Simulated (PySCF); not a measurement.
# PtN₂⁻: quartet, from a linear start

The task is one start of a wider search on PtN₂⁻: the quartet, built as linear. It is relaxed, tested by its Hessian and followed downhill if it is a saddle.

Method: PBE0, basis Pt def2-SVPD with ECP60, N def2-SVPD, scalar-relativistic core potentials, no spin–orbit coupling, density fitting; program: PySCF 2.14.0.

## Step 1: The system as given

3 atoms, charge -1, spin multiplicity 4.

Bond lengths: Pt1–N2 1.720 Å, Pt1–N3 1.720 Å. Angles: N2–Pt1–N3 180.0°.

Coordinates in bohr (charge -1 multiplicity 4):
```
Pt    0.0000    0.0000    0.0000
N     0.0000    0.0000    3.2503
N     0.0000    0.0000   -3.2503
```

## Step 2: Linear start, quartet: relaxation

The steps below are one call of a driver around PySCF. For each, scf.py gives the equivalent set-up of the SCF; relaxations use the driver's own optimiser. Before each start the driver seeks the lowest SCF state from one or more starting densities and follows internal instabilities, so scf.py alone need not reach the same state.

The program finds D∞h symmetry in the start, which this walk keeps.

The input, scf.py:

```python
from pyscf import gto, scf, dft
mol = gto.M(atom='''
Pt     0.000000     0.000000     0.000000
N      0.000000     0.000000     1.720000
N      0.000000     0.000000    -1.720000''',
    basis={'Pt': 'def2-SVPD', 'N': 'def2-SVPD'},
    ecp={'Pt': 'def2-SVPD'},
    charge=-1, spin=3)
mf = dft.UKS(mol, xc='PBE0')
mf.grids.atom_grid = (50, 194)
aux = {'Pt': 'def2-universal-JKFIT', 'N': 'def2-universal-JKFIT'}
mf = mf.density_fit(auxbasis=aux)
mf.kernel()
```

Steps of the walk:

```csv
step,energy (Eh),change (kJ/mol),largest symmetric gradient (Eh/bohr)
0,-228.436018,0.00,0.10449
1,-228.455478,-51.09,0.01485
2,-228.456123,-52.78,0.00467
3,-228.456190,-52.96,0.00037
4,-228.456190,-52.96,0.00001
```

The walk took 20 s on 2 threads, shared host.

Geometry (Å) and forces (eV/Å) at some steps:

```
step 0
Pt   0.000   0.000   0.000   0.000   0.000   0.000
N    0.000   0.000   1.720   0.000   0.000   5.373
N    0.000   0.000  -1.720   0.000   0.000  -5.373
step 1
Pt   0.000   0.000   0.000   0.000   0.000   0.000
N    0.000   0.000   1.859   0.000   0.000  -0.763
N    0.000   0.000  -1.859   0.000   0.000   0.763
step 2
Pt   0.000   0.000   0.000   0.000   0.000   0.000
N    0.000   0.000   1.842   0.000   0.000  -0.240
N    0.000   0.000  -1.842   0.000   0.000   0.240
step 3
Pt   0.000   0.000   0.000   0.000   0.000   0.000
N    0.000   0.000   1.834   0.000   0.000   0.019
N    0.000   0.000  -1.834   0.000   0.000  -0.019
step 4
Pt   0.000   0.000   0.000   0.000   0.000   0.000
N    0.000   0.000   1.834   0.000   0.000  -0.001
N    0.000   0.000  -1.834   0.000   0.000   0.000
```

It settles in D∞h symmetry, 53.0 kJ/mol below the start, after 4 steps: Pt–N 1.834 Å (×2); N–Pt–N 180.0°.

## Step 3: Frequencies

The point is checked on the finer grid, and tightened if its gradient asks for it. The Hessian and the dipole derivatives come from central differences of analytic gradients, with steps of 0.01 bohr.

scf.py: that of step 2 with these lines changed.

```diff
@@ -3,3 +3,3 @@
-Pt     0.000000     0.000000     0.000000
-N      0.000000     0.000000     1.720000
-N      0.000000     0.000000    -1.720000''',
+Pt    -0.000000     0.000000     0.000000
+N     -0.000000    -0.000000     1.834002
+N      0.000000     0.000000    -1.834002''',
@@ -10 +10 @@
-mf.grids.atom_grid = (50, 194)
+mf.grids.atom_grid = (75, 302)
```

The driver hands on the density of the step before, so the log starts near convergence.

SCF at the final geometry:

```text
init E= -228.456240216431
[... the frontier-level lines of each cycle are left out ...]
cycle= 1 E= -228.45624021474  delta_E= 1.69e-09  |g|= 5.99e-05  |ddm|= 6.64e-05
cycle= 2 E= -228.456240160793  delta_E= 5.39e-08  |g|= 0.000335  |ddm|= 0.000359
cycle= 3 E= -228.456240216526  delta_E= -5.57e-08  |g|= 5e-06  |ddm|= 0.000305
cycle= 4 E= -228.456240216537  delta_E= -1.13e-11  |g|= 2.31e-06  |ddm|= 6.36e-06
Extra cycle  E= -228.456240216528  delta_E= 9.32e-12  |g|= 5.8e-06  |ddm|= 8.68e-06
converged SCF energy = -228.456240216528  <S^2> = 3.7895936  2S+1 = 4.019748
```

The whole step took 51 s.

Geometry: D∞h; Pt–N 1.834 Å (×2); N–Pt–N 180.0°.

Harmonic modes (main isotopes):

| ω (cm⁻¹) | IR (km/mol) | μ (u) | type |
| --- | --- | --- | --- |
| 176i | 20.0 | 15.85 | bend |
| 153i | 0.4 | 15.85 | bend |
| 94 | 107 | 15.85 | stretch |
| 804 | 0.0 | 14.00 | stretch |

With 2 modes imaginary (up to 176i cm⁻¹) this point is a saddle.

The SCF density has lower symmetry than the nuclear frame, so the modes carry no labels; pairs that should be degenerate can split.

Properties at this point:

```yaml
Dipole_moment_about_the_centre_of_mass: 0.00 D
Highest_occupied_level: -0.35 eV
Lowest_empty_level: 1.19 eV
Rotational_constants: 0.179 cm⁻¹
Zero-point_energy_real_modes: 5.4 kJ/mol
Principal_polarisabilities: 50.9, 58.3, 371.8 bohr³
Principal_traceless_quadrupole_moments_about_the_centre_of_mass: -9.75, 3.62, 6.13 D Å
Spin_squared_⟨S²⟩: 3.790
```

Populations by atom (charges in e):

```
atom  Mulliken  Löwdin  polar tensor  spin (Mulliken)  Mayer order to Pt1
 Pt1     -0.46   -0.37         -0.11             0.01                   –
N2,3     -0.27   -0.32         -0.45             1.50                1.41
```

Outer orbital energies (eV). α occupied: -5.15, -4.00, -3.44, -2.36, -2.33, -2.31, -1.41, -0.35; empty: 2.62, 5.46, 5.65, 6.30. β occupied: -12.59, -4.87, -4.40, -3.87, -2.25, -2.24, -1.26, -0.89; empty: 1.19, 1.73, 3.25, 4.91.

Mulliken populations on Pt1 (outside its core potential): s 3.61, p 6.36, d 8.45, f 0.04.

## Step 4: Following the imaginary mode

The start is the last point, displaced along its most imaginary mode.

The program finds C2v symmetry in the start, which this walk keeps. The walk stops when the largest gradient is under 0.0003 Eh/bohr and the energy has settled too.

scf.py: that of step 3 with these lines changed.

```diff
@@ -3,3 +3,3 @@
-Pt    -0.000000     0.000000     0.000000
-N     -0.000000    -0.000000     1.834002
-N      0.000000     0.000000    -1.834002''',
+Pt    -0.002106    -0.017109    -0.000000
+N      0.014661     0.119101     1.834002
+N      0.014661     0.119101    -1.834002''',
@@ -10 +10 @@
-mf.grids.atom_grid = (75, 302)
+mf.grids.atom_grid = (50, 194)
```

Steps of the walk:

```csv
step,energy (Eh),change (kJ/mol),largest symmetric gradient (Eh/bohr)
0,-228.456904,0.00,0.00549
1,-228.457262,-0.94,0.00424
2,-228.457720,-2.14,0.00255
3,-228.457739,-2.19,0.00057
4,-228.457740,-2.19,0.00003
```

The walk took 28 s.

Geometry (Å) and forces (eV/Å) at some steps:

```
step 0
Pt  -0.002  -0.017   0.000  -0.015  -0.178   0.000
N    0.015   0.119   1.834   0.008   0.089  -0.282
N    0.015   0.119  -1.834   0.008   0.089   0.282
step 1
Pt  -0.005  -0.038   0.000  -0.035  -0.217   0.000
N    0.016   0.130   1.821   0.018   0.108   0.002
N    0.016   0.130  -1.821   0.018   0.108  -0.002
step 2
Pt  -0.013  -0.104   0.000  -0.024  -0.045   0.000
N    0.020   0.163   1.802   0.012   0.023   0.131
N    0.020   0.163  -1.802   0.012   0.023  -0.131
step 3
Pt  -0.013  -0.106   0.000  -0.019  -0.004   0.000
N    0.020   0.164   1.805   0.009   0.002   0.029
N    0.020   0.164  -1.805   0.009   0.002  -0.029
step 4
Pt  -0.013  -0.105   0.000  -0.018   0.001   0.000
N    0.020   0.163   1.806   0.009   0.000   0.000
N    0.020   0.163  -1.806   0.009   0.000   0.000
```

End point (C2v, 4 steps, 2.2 kJ/mol gained): Pt–N 1.826 Å (×2); N–Pt–N 163.0°.

## Step 5: Hessian and properties

The same treatment as at the point before.

scf.py: that of step 4 with these lines changed.

```diff
@@ -3,3 +3,3 @@
-Pt    -0.002106    -0.017109    -0.000000
-N      0.014661     0.119101     1.834002
-N      0.014661     0.119101    -1.834002''',
+Pt    -0.004681    -0.038028     0.000000
+N      0.029075     0.236190     1.804935
+N      0.029075     0.236190    -1.804935''',
@@ -10 +10 @@
-mf.grids.atom_grid = (50, 194)
+mf.grids.atom_grid = (75, 302)
```

Log of the central SCF (cycles and frontier levels):

```text
init E= -228.457786218682
[... the frontier-level lines of each cycle are left out ...]
cycle= 1 E= -228.457786218864  delta_E= -1.83e-10  |g|= 4.77e-06  |ddm|= 3.52e-05
cycle= 2 E= -228.457786219032  delta_E= -1.68e-10  |g|= 8.47e-06  |ddm|= 3.66e-05
cycle= 3 E= -228.457786219098  delta_E= -6.53e-11  |g|= 4.64e-06  |ddm|= 1.08e-05
Extra cycle  E= -228.45778621926  delta_E= -1.63e-10  |g|= 9.75e-06  |ddm|= 3.74e-05
converged SCF energy = -228.45778621926  <S^2> = 3.7919783  2S+1 = 4.0209344
```

The whole step took 74 s.

Geometry: C2v; Pt–N 1.826 Å (×2); N–Pt–N 162.6°.

Harmonic modes (main isotopes):

```
symmetry  ω (cm⁻¹)  IR (km/mol)     type
      a1       175          5.2     bend
      b2       608          510  stretch
      a1       809          0.5  stretch
```

No imaginary mode, so this is a minimum.

Properties at this point:

```yaml
Dipole_moment_about_the_centre_of_mass: 0.72 D
Highest_occupied_level: -0.09 eV
Lowest_empty_level: 1.45 eV
Rotational_constants: 9.018, 0.1848, 0.1811 cm⁻¹
Zero-point_energy: 9.5 kJ/mol
Principal_polarisabilities: 45.7, 51.4, 96.9 bohr³
Principal_traceless_quadrupole_moments_about_the_centre_of_mass: -11.18, 4.14, 7.04 D Å
Entropy_at_298.15_K_and_1_bar_electronic_part_spin_only: 283.4 J/(mol K)
Heat_capacity_Cp_at_298.15_K: 48.0 J/(mol K)
Enthalpy_at_298.15_K_above_0_K: 12.10 kJ/mol
Rotational_symmetry_number: 2
Spin_squared_⟨S²⟩: 3.792
```

Charges (e) and bond orders:

| atom | Mulliken | Löwdin | polar tensor | spin (Mulliken) | Mayer order to Pt1 |
| --- | --- | --- | --- | --- | --- |
| Pt1 | -0.36 | -0.32 | 0.60 | 0.25 | – |
| N2,3 | -0.32 | -0.34 | -0.80 | 1.37 | 1.56 |

Mulliken populations on Pt1 (outside its core potential): s 3.46, p 6.43, d 8.43, f 0.04.

## Step 6: All stationary points

| spin | group | bonds | imaginary modes (cm⁻¹) | ΔE (kJ/mol) | with zero-point energy |
| --- | --- | --- | --- | --- | --- |
| quartet | C2v | Pt–N 1.826 Å (×2) | none | 0.0 | 0.0 |
| quartet | D∞h (density of lower symmetry) | Pt–N 1.834 Å (×2) | 176i, 153i | 4.1 | – |

## Step 7: Summary of results

| quantity | value |
| --- | --- |
| minimum | quartet, C2v |
| geometry | Pt–N 1.826 Å (×2); N–Pt–N 162.6° |
| wavenumbers (cm⁻¹) | 175 (a1), 608 (b2), 809 (a1) |
| dipole moment (centre of mass) | 0.72 D |
| highest occupied, lowest empty level (either spin) | -0.09, 1.45 eV |
| polar-tensor charge of Pt1 | +0.60 e |
| zero-point energy | 9.5 kJ/mol |
| entropy at 298.15 K | 283.4 J/(mol K) |
| ⟨S²⟩ | 3.792 |

In words: The linear start (D∞h) ends in a minimum of C2v symmetry, after a first stop at a second-order saddle point 4.1 kJ/mol higher, from which it was pushed off along an imaginary mode. In the infrared the band at 608 cm⁻¹ (b2, stretch) leads. Other starts or spin states, not run here, may lie lower. One determinant may miss the lowest occupation of an open d or f shell. Spin–orbit coupling, left out here, can matter for elements this heavy.

The search up to here took 3.5 min on 2 threads, shared host.
